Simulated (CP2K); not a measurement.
# C2H5BFNS (SMILES FC1(S)BNC1) at AM1

Aim: the vertical singlet–triplet gap of C2H5BFNS at AM1, from 2 runs. 

The results are computed with CP2K 2026.2.

2 further runs of the same task are left out: 2 set aside as unsound or not needed.

### Step 1. The structure to begin with

The species is C2H5BFNS (11 atoms), meant as a singlet with charge 0. As SMILES, `FC1(S)BNC1`. The shape comes from a force field and isn't a relaxed structure. This is one conformer, not always the lowest.

Bond lengths: F1–C2 1.390 Å, C2–S3 1.789 Å, C2–B4 1.540 Å, B4–N5 1.539 Å, C2–C6 1.508 Å, N5–C6 1.435 Å, S3–H7 1.433 Å, B4–H8 1.196 Å, N5–H9 1.016 Å, C6–H10 1.117 Å, C6–H11 1.091 Å. Some angles: F1–C2–S3 110.3°, F1–C2–B4 115.5°, F1–C2–C6 115.5°, S3–C2–B4 111.1°, S3–C2–C6 114.3°, B4–C2–C6 88.7°, C2–B4–N5 87.3°, B4–N5–C6 91.4°, C2–C6–N5 92.5°, C2–S3–H7 94.7°.

### Step 2. Energy and forces at AM1

Contents of job.inp:

```
&global
  project_name job
  run_type ENERGY_FORCE
  print_level MEDIUM
&end global
&force_eval
  method Quickstep
  &dft
    &qs
      method AM1
      eps_default 1.0E-10
      &se
        &coulomb
          cutoff [angstrom] 50
          rc_range [angstrom] 0
        &end coulomb
        &exchange
          cutoff [angstrom] 50
          rc_range [angstrom] 0
        &end exchange
      &end se
    &end qs
    &poisson
      periodic NONE
      poisson_solver ANALYTIC
    &end poisson
    &scf
      scf_guess ATOMIC
      eps_scf 1.0E-06
      max_scf 40
      &ot
        minimizer DIIS
        preconditioner FULL_ALL
      &end ot
      &outer_scf
        eps_scf 1.0E-06
        max_scf 5
      &end outer_scf
    &end scf
    &print
      &moments
        periodic F
        reference COM
        max_moment 1
      &end moments
      &mo_cubes
        nlumo 1
        nhomo -1
        write_cube F
      &end mo_cubes
      &hirshfeld OFF
      &end hirshfeld
    &end print
  &end dft
  &subsys
    &cell
      abc 12.5 10.8 10.6
      periodic NONE
    &end cell
    &coord
      F      0.162900    -1.331500    -1.319900
      C      0.265300    -0.589600    -0.149000
      S      1.713000    -1.087500     0.776200
      B     -0.988400    -0.583900     0.745400
      N     -1.084800     0.928300     0.477900
      C      0.114200     0.901700    -0.310500
      H      2.640300    -0.736200    -0.257800
      H     -1.701900    -1.371700     1.294000
      H     -1.905300     1.145100    -0.080700
      H      0.931200     1.477300     0.189100
      H     -0.081100     1.191000    -1.344200
    &end coord
    &topology
      &center_coordinates
      &end center_coordinates
    &end topology
  &end subsys
  &print
    &forces ON
    &end forces
  &end print
&end force_eval
```

Command:

```console
$ OMP_NUM_THREADS=1 cp2k.psmp -i job.inp -o job.out
```

The log of the run:

```text
CP2K| version string:                                       CP2K version 2026.2
[...]
 GLOBAL| Method name                                                        CP2K
[...]
 GLOBAL| Run type                                                   ENERGY_FORCE
[...]
                             - Atoms:                                         11
[...]
                             - Spherical basis functions:                     29
[...]
 Number of electrons:                                                         34
[...]
     1 OT DIIS     0.15E+00    0.0     0.26679773       -40.4770032854 -4.05E+01
[...]
     8 OT DIIS     0.15E+00    0.0     0.00000034       -47.0192269648 -2.04E-10
  *** SCF run converged in     8 steps ***
  Core-core repulsion energy [eV]:                           2880.40632771638093
  Core Hamiltonian energy [eV]:                             -2064.53101081418345
  Two-electron integral energy [eV]:                        -4190.66710095889721
  Electronic energy [eV]:                                   -4159.86456129363251
  Total energy [eV]:                                        -1279.45823357725112
  Atomic reference energy [eV]:                              1279.36244730045496
  Heat of formation [kcal/mol]:                                -2.20888419270642
[...]
 SE_DIPOLE| Moment [Debye]          0.76128980      -0.81950626       1.33768286
 SE_DIPOLE| Derivative [a.u.]       0.00000000       0.00000000       0.00000000
 *** WARNING in qs_scf_post_se.F:140 :: Printing of MO cube files not ***
 *** implemented for Semi-Empirical method.                           ***
 ENERGY| Total FORCE_EVAL ( QS ) energy [hartree]            -47.019226964797298
 FORCES| Atomic forces [hartree/bohr]
 FORCES|   Atom     x               y               z               |f|
 FORCES|      1 -3.85214976E-03  9.39388834E-03  6.44311314E-03   1.20248868E-02
 FORCES|      2  6.34135895E-02 -6.74222945E-02 -2.98353898E-02   9.72481342E-02
 FORCES|      3  1.91859142E-02  8.96827543E-03 -1.87199499E-02   2.82659830E-02
 FORCES|      4 -5.23440994E-02  5.15622389E-02  1.00585671E-02   7.41602589E-02
 FORCES|      5 -4.79272840E-02 -4.01577391E-02  2.34207211E-02   6.67697442E-02
 FORCES|      6  8.90508469E-03  2.17236912E-02 -4.43365966E-03   2.38930247E-02
 FORCES|      7 -1.39299325E-02 -7.96738927E-03  2.18151094E-02   2.70817523E-02
 FORCES|      8  8.39637311E-03  7.97610206E-03 -1.00272134E-03   1.16242305E-02
 FORCES|      9  9.00793756E-03  5.70931135E-04  1.68160721E-02   1.90853133E-02
 FORCES|     10  2.32485142E-03  4.39197343E-03 -3.58261053E-03   6.12612952E-03
 FORCES|     11  6.81971525E-03  1.09603224E-02 -2.09792516E-02   2.46326243E-02
 FORCES| Sum     8.74300632E-16 -2.49800181E-16 -1.30451205E-15
 FORCES| Total atomic force                                       1.59014258E-15
[...]
```

Run time: 0.52 s. Hardware: 1 thread of Arm Neoverse V2, shared host.

### Step 3. The triplet at the same level

Contents of mol.inp:

```
&FORCE_EVAL
 METHOD QUICKSTEP
 &DFT
  CHARGE 0
  MULTIPLICITY 3
  LSD T
  &QS
   METHOD AM1
   EPS_DEFAULT 1.0E-10
   &SE
    &COULOMB
     CUTOFF [angstrom] 50
     RC_RANGE [angstrom] 0
    &END COULOMB
    &EXCHANGE
     CUTOFF [angstrom] 50
     RC_RANGE [angstrom] 0
    &END EXCHANGE
   &END SE
  &END QS
  &POISSON
   PERIODIC NONE
   POISSON_SOLVER ANALYTIC
  &END POISSON
  # self-consistent field
  &SCF
   SCF_GUESS ATOMIC
   EPS_SCF 1.0E-06
   MAX_SCF 50
   &OT ON
    MINIMIZER DIIS
    PRECONDITIONER FULL_ALL
   &END OT
   &OUTER_SCF
    EPS_SCF 1.0E-06
    MAX_SCF 10
   &END OUTER_SCF
  &END SCF
  &PRINT
   &MOMENTS
    PERIODIC F
    REFERENCE COM
    MAX_MOMENT 1
   &END MOMENTS
   &MO_CUBES
    NLUMO 3
    NHOMO -1
    WRITE_CUBE F
   &END MO_CUBES
   &HIRSHFELD OFF
   &END HIRSHFELD
  &END PRINT
 &END DFT
 &SUBSYS
  # vacuum box
  &CELL
   ABC [angstrom] 12.5 10.8 10.6
   PERIODIC NONE
  &END CELL
  &COORD
   F      0.162900    -1.331500    -1.319900
   C      0.265300    -0.589600    -0.149000
   S      1.713000    -1.087500     0.776200
   B     -0.988400    -0.583900     0.745400
   N     -1.084800     0.928300     0.477900
   C      0.114200     0.901700    -0.310500
   H      2.640300    -0.736200    -0.257800
   H     -1.701900    -1.371700     1.294000
   H     -1.905300     1.145100    -0.080700
   H      0.931200     1.477300     0.189100
   H     -0.081100     1.191000    -1.344200
  &END COORD
  &TOPOLOGY
   &CENTER_COORDINATES
   &END CENTER_COORDINATES
  &END TOPOLOGY
 &END SUBSYS
 # extra output
 &PRINT
  &FORCES ON
  &END FORCES
 &END PRINT
&END FORCE_EVAL
&GLOBAL
 PROJECT mol
 RUN_TYPE ENERGY_FORCE
 PRINT_LEVEL MEDIUM
&END GLOBAL
```

Command:

```console
$ OMP_NUM_THREADS=1 cp2k.psmp -i mol.inp -o mol.out
```

The log of the run, cut to the lines that bear on the results:

```text
CP2K| version string:                                       CP2K version 2026.2
[...]
 GLOBAL| Method name                                                        CP2K
[...]
 GLOBAL| Run type                                                   ENERGY_FORCE
[...]
                             - Atoms:                                         11
[...]
                             - Spherical basis functions:                     29
[...]
 Number of electrons:                                                         18
[...]
     1 OT DIIS     0.15E+00    0.0     0.14232571       -40.2862537171 -4.03E+01
[...]
    32 OT DIIS     0.15E+00    0.0     0.00000098       -46.8805829193 -2.45E-09
  *** SCF run converged in    32 steps ***
  Core-core repulsion energy [eV]:                           2880.40632771638093
  Core Hamiltonian energy [eV]:                             -2048.07892339587488
  Two-electron integral energy [eV]:                        -4216.02588311451564
  Electronic energy [eV]:                                   -4156.09186495313224
  Total energy [eV]:                                        -1275.68553723675132
  Atomic reference energy [eV]:                              1279.36244730045496
  Heat of formation [kcal/mol]:                                84.79156711564704
[...]
 SE_DIPOLE| Moment [Debye]          1.38513443      -4.68936068       1.97773431
 SE_DIPOLE| Derivative [a.u.]       0.00000000       0.00000000       0.00000000
 *** WARNING in qs_scf_post_se.F:140 :: Printing of MO cube files not ***
 *** implemented for Semi-Empirical method.                           ***
 ENERGY| Total FORCE_EVAL ( QS ) energy [hartree]            -46.880582920164741
[...]
```

It took 1.2 s on 1 thread of Arm Neoverse V2, shared host.

### Step 4. Outcome

At AM1:

| quantity | value |
| --- | --- |
| singlet: total energy | -47.01923 Eh |
| singlet: dipole moment | 1.74 D |
| singlet: heat of formation at this unrelaxed shape | -2.2 kcal/mol |
| singlet: largest force on an atom | 5.001 eV/Å |
| triplet: total energy | -46.88058 Eh |
| triplet: dipole moment | 5.27 D |
| triplet: heat of formation at this unrelaxed shape | 84.8 kcal/mol |
| triplet: largest force on an atom | 3.264 eV/Å |
| vertical energy of the triplet above the singlet | 3.773 eV |

At this shape the triplet lies 3.77 eV (87 kcal/mol) above the singlet. The largest force (singlet) is 5.00 eV/Å: the shape isn't a stationary point for this species at this level.
